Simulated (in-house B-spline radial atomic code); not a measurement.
# Mt⁴⁺: ionisation energy by several methods

The task here is to estimate one member of a computed series from the others.

Program: in-house B-spline radial atomic code version 1. Level of theory: non-relativistic, several functionals, spin-polarised; spherical all-electron atom at the radial basis limit. These are calculated values, not measurements, unless marked.

## The system

| Property | Result |
| --- | --- |
| element | meitnerium (Z = 109) |
| charge | +4 |
| electrons | 105 |
| configuration | [Rn] 5f14 6d5 |
| nucleus | point |

Outer shells as boxes (Hund's rule):

[Rn] 5f14 6d5
```
[Rn] core
5f [↑↓][↑↓][↑↓][↑↓][↑↓][↑↓][↑↓]
6d [↑ ][↑ ][↑ ][↑ ][↑ ]
```

Where spins are not typed, each open shell is filled with up spins first.

The first run:

Settings of the run:

```ini
Z = 109
electrons = 105.0
configuration = [Rn] 5f14 6d5
hamiltonian = nr
method = lda,vwn
spin_polarised = True
```

Among the steps run: LDA (VWN5); r2SCAN, a meta-GGA; BP86, a GGA; PW91, a GGA; exchange-only LDA; LDA (PW92).

One of the session's tables, all rows but one given; the rest of the session is left out.

```
           method  ΔSCF (eV)
       LDA (VWN5)     55.944
exchange-only LDA          ?
       LDA (PW92)     55.933
             BP86     55.848
             PW91     55.882
           r2SCAN     56.279
```

Estimate the missing values for exchange-only LDA.

The run gave: ΔSCF (eV): 54.648. In the column «ΔSCF (eV)» it is the lowest.

Caveats from the session: These runs leave out relativity, which matters at this nuclear charge.

Run times: 6 timed runs behind this took 0.34 to 0.68 s of wall time each (median 0.41 s), on one thread (processor not recorded).
